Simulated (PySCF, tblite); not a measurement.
**C5H9AlO: geometry, infrared bands and NMR shifts**

What infrared bands and NMR shifts should C5H9AlO (`C=C/C=C\[O][AlH][CH3]`) show?

Programs: tblite 0.8.0 and PySCF 2.14.0, with density-fitted response routines of our own. Each step states its level of theory. These are calculated values for one molecule in the gas phase, unless marked as measured. Atoms count from 0, in the outputs and in this text.

### Step 1. The molecule as given

16 atoms, charge 0, multiplicity 1; geometry from: force field or distance geometry start.

Bonds of the start (Å): C0–C1 1.32, C1–C2 1.49, C2–C3 1.33, C3–O4 1.38, O4–Al5 1.86, Al5–C6 2.00, C0–H7 1.09, C0–H8 1.08, C1–H9 1.07, C2–H10 1.08, C3–H11 1.09, Al5–H12 1.58, C6–H13 1.11, C6–H14 1.12, C6–H15 1.12.

### Step 2. Optimising the geometry with GFN2-xTB

Job settings and geometry (Å):

```
{"job": {"kind": "relax", "xc": "GFN2-xTB", "basis": "xTB"}, "charge": 0, "multiplicity": 1}
C     -3.733300     0.096000     0.247300
C     -2.491200    -0.018000    -0.182500
C     -1.343500     0.258800     0.728500
C     -0.085500     0.156400     0.320500
O      0.231600    -0.251400    -0.961300
Al     1.989700    -0.416200    -1.547600
C      3.494000    -0.016200    -0.298700
H     -3.960800     0.414700     1.265200
H     -4.556400    -0.118100    -0.424700
H     -2.312400    -0.337900    -1.189800
H     -1.552000     0.574000     1.742400
H      0.702100     0.369400     1.037800
H      2.300300    -0.874300    -3.031800
H      4.464800    -0.174300    -0.818500
H      3.416200     1.042200     0.048500
H      3.428600    -0.696100     0.593200
```

On the command line:

```
$ OMP_NUM_THREADS=1 python probes_run.py task.json out
```

One launch serves the whole session: the jobs run in the order shown.

The program printed:

```text
step      E/eV     max force
  0    -555.04646    2.428
  1    -555.23710    1.925
  2    -555.39236    1.223
  3    -555.44052    0.766
  4    -555.47672    0.409
  5    -555.48758    0.375
  6    -555.50155    0.392
  7    -555.51263    0.373
  8    -555.52725    0.279
  9    -555.53831    0.271
 10    -555.54801    0.259
 11    -555.55881    0.259
 12    -555.57170    0.283
 13    -555.58660    0.299
 14    -555.60011    0.250
 15    -555.61013    0.219
 16    -555.61685    0.212
 17    -555.62219    0.198
 18    -555.62815    0.177
 19    -555.63480    0.239
 20    -555.64155    0.241
 21    -555.64751    0.178
 22    -555.65242    0.209
 23    -555.65703    0.190
 24    -555.66207    0.187
 25    -555.66773    0.231
 26    -555.67471    0.238
 27    -555.68430    0.318
 28    -555.69741    0.352
 29    -555.71269    0.300
 30    -555.72614    0.314
 31    -555.73519    0.275
 32    -555.74334    0.305
 33    -555.75556    0.304
 34    -555.78301    0.426
 35    -555.79918    0.425
 36    -555.80953    0.293
 37    -555.82508    0.350
 38    -555.85157    0.607
 39    -555.88261    0.672
 40    -555.91481    0.524
 41    -555.92775    0.665
 42    -555.94482    0.230
 43    -555.95119    0.219
 44    -555.96270    0.216
 45    -555.96942    0.194
 46    -555.97531    0.195
 47    -555.98065    0.155
 48    -555.98328    0.186
 49    -555.98616    0.179
 50    -555.98827    0.155
 51    -555.99012    0.114
 52    -555.99177    0.116
 53    -555.99368    0.095
 54    -555.99587    0.152
 55    -555.99765    0.101
 56    -555.99938    0.099
 57    -556.00108    0.086
 58    -556.00250    0.076
 59    -556.00336    0.068
 60    -556.00394    0.086
 61    -556.00451    0.078
 62    -556.00548    0.060
 63    -556.00620    0.057
 64    -556.00744    0.085
 65    -556.00854    0.079
 66    -556.00944    0.064
 67    -556.00994    0.039
 68    -556.01025    0.047
 69    -556.01057    0.049
 70    -556.01099    0.055
 71    -556.01153    0.063
 72    -556.01221    0.060
 73    -556.01306    0.059
 74    -556.01403    0.065
 75    -556.01487    0.052
 76    -556.01544    0.046
 77    -556.01581    0.044
 78    -556.01610    0.040
 79    -556.01635    0.037
 80    -556.01655    0.027
 81    -556.01669    0.033
 82    -556.01680    0.027
 83    -556.01689    0.023
 84    -556.01698    0.018
 85    -556.01704    0.013
 86    -556.01707    0.012
 87    -556.01708    0.005
```

Along the way: (not every step is listed)

| step | energy from step 0 (eV) | largest force (eV/Å) |
| --- | --- | --- |
| 0 | 0.0000 | 2.4285 |
| 1 | -0.1906 | 1.9250 |
| 2 | -0.3459 | 1.2227 |
| 3 | -0.3941 | 0.7663 |
| 4 | -0.4303 | 0.4089 |
| 5 | -0.4411 | 0.3748 |
| 6 | -0.4551 | 0.3916 |
| 7 | -0.4662 | 0.3726 |
| 8 | -0.4808 | 0.2794 |
| 15 | -0.5637 | 0.2187 |
| 22 | -0.6060 | 0.2095 |
| 29 | -0.6662 | 0.2997 |
| 36 | -0.7631 | 0.2933 |
| 43 | -0.9047 | 0.2191 |
| 50 | -0.9418 | 0.1550 |
| 57 | -0.9546 | 0.0858 |
| 64 | -0.9610 | 0.0845 |
| 71 | -0.9651 | 0.0634 |
| 78 | -0.9696 | 0.0400 |
| 82 | -0.9703 | 0.0269 |
| 83 | -0.9704 | 0.0225 |
| 84 | -0.9705 | 0.0184 |
| 85 | -0.9706 | 0.0127 |
| 86 | -0.9706 | 0.0117 |
| 87 | -0.9706 | 0.0054 |

Close pairs (by a distance rule), those that changed most:

| bond | before (Å) | after (Å) | change (Å) |
| --- | --- | --- | --- |
| O4–Al5 | 1.861 | 1.661 | -0.200 |
| Al5–H12 | 1.584 | 1.534 | -0.050 |
| C1–C2 | 1.491 | 1.442 | -0.049 |
| C3–O4 | 1.382 | 1.343 | -0.039 |
| C6–H15 | 1.123 | 1.095 | -0.028 |
| C6–H14 | 1.117 | 1.095 | -0.021 |
| C6–H13 | 1.112 | 1.092 | -0.020 |
| C1–H9 | 1.072 | 1.086 | +0.014 |

The final coordinates are the input of the step that follows.

### Step 3. Vibrational analysis with GFN2-xTB

Job settings and geometry (Å):

```
{"job": {"kind": "ir", "xc": "GFN2-xTB", "basis": "xTB"}, "charge": 0, "multiplicity": 1}
C     -3.451027    -0.102364    -0.407543
C     -2.140524    -0.027873    -0.197056
C     -1.545985     0.364263     1.057279
C     -0.228174     0.439461     1.270044
O      0.707666     0.160927     0.347569
Al     1.629299    -0.241818    -0.974241
C      3.616336    -0.199034    -0.885715
H     -4.161790     0.132629     0.368284
H     -3.859905    -0.399259    -1.357682
H     -1.442838    -0.269609    -0.993267
H     -2.211141     0.610568     1.871150
H      0.172011     0.739852     2.233501
H      0.829909    -0.634730    -2.222883
H      4.079050    -0.489280    -1.831433
H      3.993386     0.798275    -0.634260
H      4.006127    -0.873064    -0.115153
```

The program printed:

```text
mode    cm-1     km/mol
  1      23.6      1.64
  2      69.2      0.78
  3      83.3      0.04
  4     121.2      0.80
  5     126.3      0.00
  6     161.7      0.07
  7     243.8      5.08
  8     368.1      0.06
  9     381.6      1.91
 10     393.6     27.73
 11     491.4     25.01
 12     566.7     69.95
 13     605.3    129.14
 14     639.2     19.52
 15     660.4      0.06
 16     709.8    150.62
 17     771.5    257.42
 18     810.9     10.36
 19     871.4      4.19
 20     881.5      5.30
 21     938.7      7.86
 22    1012.5     18.51
 23    1106.3    138.62
 24    1197.7     76.95
 25    1260.1     96.95
 26    1287.4     22.87
 27    1292.0    132.22
 28    1344.2     76.85
 29    1417.6     16.45
 30    1444.7      1.34
 31    1448.2      2.78
 32    1649.0    194.66
 33    1664.9      6.68
 34    1829.6    290.96
 35    2922.2     14.70
 36    2932.6     21.50
 37    2964.7     29.50
 38    3007.0     38.14
 39    3011.9     30.31
 40    3087.4     27.89
 41    3096.7     37.20
 42    3128.9     44.23
```

The strongest bands and the atoms that carry them (share of the mass-weighted mode):

| cm⁻¹ | km/mol | atoms |
| --- | --- | --- |
| 605 | 129.1 | H14 25 %, H15 25 %, H12 18 %, C6 15 % |
| 710 | 150.6 | H12 31 %, C3 27 %, C2 11 % |
| 772 | 257.4 | Al5 32 %, C3 26 %, H12 17 % |
| 1106 | 138.6 | O4 20 %, C2 19 %, H10 19 %, H11 12 % |
| 1260 | 97.0 | H9 48 %, H10 10 % |
| 1292 | 132.2 | H11 33 %, O4 15 %, H9 11 % |
| 1649 | 194.7 | C3 48 %, C2 46 % |
| 1830 | 291.0 | H12 96 % |

### Step 4. Nuclear shieldings: PBE0/pcSseg-1

Settings changed since step 3:

```diff
@@ -1,2 +1,2 @@
-{"job": {"kind": "ir", "xc": "GFN2-xTB", "basis": "xTB"}, "charge": 0, "multiplicity": 1}
+{"job": {"kind": "nmr", "xc": "PBE0", "basis": "pcSseg-1"}, "charge": 0, "multiplicity": 1}
 C     -3.451027    -0.102364    -0.407543
```

Method: GIAO PBE0/pcSseg-1 NMR shielding, non-relativistic, gas phase.

The program printed:

```text
coarse grid: 13720 points
cycle   1  E = -512.9504965585  dE =  7.197e-01  |g| = 7.771e-01  |ddm| = 3.581e+00
cycle   2  E = -512.8132892196  dE =  1.372e-01  |g| = 1.152e+00  |ddm| = 1.461e+00
cycle   3  E = -513.0706893050  dE = -2.574e-01  |g| = 1.479e-01  |ddm| = 1.008e+00
cycle   4  E = -513.0745010746  dE = -3.812e-03  |g| = 5.833e-02  |ddm| = 1.589e-01
cycle   5  E = -513.0752752327  dE = -7.742e-04  |g| = 2.171e-02  |ddm| = 6.380e-02
cycle   6  E = -513.0753930966  dE = -1.179e-04  |g| = 4.684e-03  |ddm| = 2.094e-02
cycle   7  E = -513.0753984934  dE = -5.397e-06  |g| = 1.224e-03  |ddm| = 4.712e-03
final grid: 127488 points
cycle   8  E = -513.1271930056  dE = -2.174e-05  |g| = 1.084e-02  |ddm| = 2.988e-02
cycle   9  E = -513.1271634289  dE =  2.958e-05  |g| = 1.631e-02  |ddm| = 1.993e-02
cycle  10  E = -513.1272173490  dE = -5.392e-05  |g| = 2.116e-03  |ddm| = 1.298e-02
cycle  11  E = -513.1272183645  dE = -1.015e-06  |g| = 2.929e-04  |ddm| = 1.906e-03
cycle  12  E = -513.1272183813  dE = -1.683e-08  |g| = 1.350e-04  |ddm| = 3.363e-04
cycle  13  E = -513.1272183859  dE = -4.618e-09  |g| = 4.261e-05  |ddm| = 1.552e-04
cycle  14  E = -513.1272183864  dE = -4.716e-10  |g| = 1.134e-05  |ddm| = 4.541e-05
converged SCF energy = -513.1272183864

GIAO shielding tensors (ppm)
atom      isotropic    diamagn.    paramagn.     s11        s22        s33       span
  0 C       68.149     251.231    -183.083    -35.905     78.997    161.355    197.261
  1 C       47.864     255.673    -207.809    -72.297     44.497    171.392    243.689
  2 C       65.882     258.246    -192.364    -36.540     94.335    139.850    176.390
  3 C       36.436     248.008    -211.572    -55.670     61.608    103.370    159.040
  4 O      174.605     401.589    -226.984     57.329    131.633    334.852    277.522
  5 Al     384.200     798.224    -414.025    283.355    361.847    507.397    224.042
  6 C      194.378     251.973     -57.594    188.885    193.519    200.731     11.846
  7 H       26.380      29.548      -3.169     23.673     25.488     29.978      6.305
  8 H       26.480      29.536      -3.056     23.991     25.207     30.242      6.251
  9 H       24.520      34.359      -9.838     21.730     22.038     29.793      8.063
 10 H       26.178      32.476      -6.298     24.720     24.975     28.838      4.118
 11 H       24.963      29.986      -5.023     21.085     25.893     27.911      6.827
 12 H       26.854      31.044      -4.191     22.256     25.793     32.512     10.256
 13 H       31.893      28.326       3.567     27.907     28.553     39.219     11.312
 14 H       31.735      29.854       1.882     27.430     28.967     38.809     11.379
 15 H       31.736      29.956       1.780     27.430     28.968     38.811     11.381
```

It took 70 s on 1 thread of Intel Xeon at 2.50GHz, shared host; peak memory 0.76 GiB.

The references, computed at this level on geometries of the same kind, shield at (ppm): 1H TMS 31.72, 13C TMS 186.9, 17O H2O 336.1, 27Al AlH4- 490.0. Their shielding less the atom's gives the shift. The references are single molecules in the gas phase, so shifts against H2O, NH3, PH3, H3PO4 or CFCl3 are not on the usual liquid scales and can be off by tens of ppm. Shifts against hydride references such as AlH4− lie on their own scale. Atoms listed in one row are averaged.

| atoms | environment | σ (ppm) | δ (ppm) |
| --- | --- | --- | --- |
| C3 | alkene carbon bearing oxygen | 36.4 | 150.5 |
| C1 | alkene CH | 47.9 | 139.1 |
| C2 | β carbon of an enol-ether or enamine type C=C | 65.9 | 121.0 |
| C0 | terminal =CH2 carbon | 68.1 | 118.8 |
| C6 | methyl carbon bonded to Al | 194.4 | -7.5 |
| H9 | hydrogen on an alkene CH | 24.52 | 7.20 |
| H11 | hydrogen on an alkene carbon bearing oxygen | 24.96 | 6.75 |
| H10 | hydrogen on a β carbon of an enol-ether or enamine type C=C | 26.18 | 5.54 |
| H7 | hydrogen on a terminal =CH2 carbon | 26.38 | 5.34 |
| H8 | hydrogen on a terminal =CH2 carbon | 26.48 | 5.24 |
| H12 | hydrogen on an aluminium bonded to C, O | 26.85 | 4.86 |
| H13, H14, H15 | hydrogen on a methyl carbon bonded to Al | 31.79 | -0.07 |
| O4 | oxygen bonded to C, Al | 174.6 | 161.5 |
| Al5 | aluminium bonded to C, O, H | 384.2 | 105.8 |

The run also stored atomic charges by several schemes (e):

| atoms | Mulliken | IAO | Hirshfeld | ESP fit |
| --- | --- | --- | --- | --- |
| C0 | -0.15 | -0.32 | -0.11 | -0.54 |
| C1 | -0.19 | -0.13 | -0.05 | 0.04 |
| C2 | -0.24 | -0.22 | -0.09 | -0.27 |
| C3 | 0.27 | 0.08 | 0.03 | -0.05 |
| O4 | -0.71 | -0.60 | -0.26 | -0.41 |
| Al5 | 1.03 | 1.04 | 0.60 | 1.12 |
| C6 | -0.72 | -0.80 | -0.27 | -1.06 |

Mayer bond orders: C0–C1 1.91, C1–C2 1.10, C2–C3 1.77, C3–O4 0.96, O4–Al5 0.85, Al5–C6 0.88.

### Step 5. Outcome

| quantity | value |
| --- | --- |
| strongest single infrared mode (GFN2-xTB) | 1830 cm⁻¹, 291 km/mol |
| zero-point energy (GFN2-xTB) | 74.4 kcal/mol |
| 13C shifts against TMS (PBE0/pcSseg-1) | 150.5, 139.1, 121.0, 118.8, -7.5 ppm |
| 1H shifts against TMS (PBE0/pcSseg-1, means over atoms taken as alike) | 7.20, 6.75, 5.54, 5.34, 5.24, 4.86, -0.07 ppm |
| 17O shifts against H2O (PBE0/pcSseg-1) | 161.5 ppm |
| 27Al shifts against AlH4- (PBE0/pcSseg-1) | 105.8 ppm |

Over 87 steps the energy fell by 0.971 eV; of the close pairs, O4–Al5 changed most, 1.861 to 1.661 Å. All 42 modes are real, so the xTB geometry is a minimum. The strongest single mode, at 1830 cm⁻¹, moves mainly H12. GFN2-xTB is a fitted tight-binding method: band positions and strengths are rough. Its intensities can rank the bands wrongly. At PBE0/pcSseg-1: The largest span, 278 ppm, is at O4, where the paramagnetic term is -227 ppm.
